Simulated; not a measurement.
# LiAu: the cost of one run

Computed with an electronic-structure code (DFT PBE, scalar-relativistic, plane waves, PAW, unless a step's input says otherwise).

### Step 1. The starting structure

The structure is trigonal, space group R-3m (No. 166). Conventional cell: a = 2.956 Å, b = 2.956 Å, c = 12.794 Å, α = 90.00°, β = 90.00°, γ = 120.00°. Around Li (site symmetry -3m) lie 6 Au at 2.73 Å and 6 Li at 2.96 Å. Around Au (site symmetry -3m) lie 6 Li at 2.73 Å and 6 Au at 2.96 Å.

As a file:

```
Li Au
1.0
     2.95559   -3.41282   -4.26473
    -1.47779    4.26603   -4.26473
     5.91118    3.41282    4.26473
Li Au
9 9
Cartesian
  0.0000 3.4128 -2.1324
  2.9556 -1.7064 -2.1324
  1.4778 0.8532 -2.1324
  4.4334 2.5596 -6.3971
  4.4334 0.8532 -2.1324
  2.9556 3.4128 -2.1324
  4.4334 4.2660 2.1324
  5.9112 3.4128 -2.1324
  5.9112 1.7064 2.1324
  1.4778 -0.8532 -4.2647
  0.0000 1.7064 -4.2647
  0.0000 0.0000 0.0000
  2.9556 1.7064 -4.2647
  2.9556 0.0000 0.0000
  1.4778 2.5596 0.0000
  5.9112 0.0000 0.0000
  4.4334 2.5596 0.0000
  2.9556 5.1192 0.0000
```

It goes back to an entry of the Materials Project.

The cell is taken as given, not relaxed at this level.

### Step 2. The perfect supercell on the trajectory's mesh

Contents of input.yaml:

```yaml
crystal:
  lattice:
    - [2.955589743, -3.4128210675, -4.2647267733]
    - [-1.4777948715, 4.2660263343, -4.2647267733]
    - [5.911179486, 3.4128210675, 4.2647267733]
  atoms:
    - { symbol: Li, position: [0.0, 0.6666666667, 0.1666666667] }
    - { symbol: Li, position: [0.6666666667, 0.0, 0.1666666667] }
    - { symbol: Li, position: [0.3333333333, 0.3333333333, 0.1666666667] }
    - { symbol: Li, position: [1.0, 1.0, 0.5] }
    - { symbol: Li, position: [0.6666666667, 0.3333333333, 0.5] }
    - { symbol: Li, position: [0.3333333333, 0.6666666667, 0.5] }
    - { symbol: Li, position: [0.0, 0.3333333333, 0.8333333333] }
    - { symbol: Li, position: [0.6666666667, 0.6666666667, 0.8333333333] }
    - { symbol: Li, position: [0.3333333333, 0.0, 0.8333333333] }
    - { symbol: Au, position: [0.6666666667, 0.3333333333, 0.0] }
    - { symbol: Au, position: [0.3333333333, 0.6666666667, 0.0] }
    - { symbol: Au, position: [0.0, 0.0, 0.0] }
    - { symbol: Au, position: [0.6666666667, 0.6666666667, 0.3333333333] }
    - { symbol: Au, position: [0.3333333333, 0.0, 0.3333333333] }
    - { symbol: Au, position: [0.0, 0.3333333333, 0.3333333333] }
    - { symbol: Au, position: [0.6666666667, 0.0, 0.6666666667] }
    - { symbol: Au, position: [0.3333333333, 0.3333333333, 0.6666666667] }
    - { symbol: Au, position: [0.0, 0.6666666667, 0.6666666667] }
  symmetry: { detect: false }
basis:
  ecutwfc: 420
kpoints:
  mp_grid: { grid: [2, 2, 2], shift: [0.5, 0.5, 0.5] }
hamiltonian:
  xc: pbe
scf:
  occupations: { method: gaussian, width: 0.1 }
output:
  forces: true
  stress: true
  eigenvalues: true
```

Command:

```bash
$ dft run input.yaml --threads 4 --pin off --max-ram 5120MiB --backend cpu --events-out ev --progress --plain --runs-dir out
```

What time and memory should one allow on 4 threads of AMD EPYC 7R43 (Zen 3), shared host?

About 5.8 s, with a peak of 0.94 GiB.
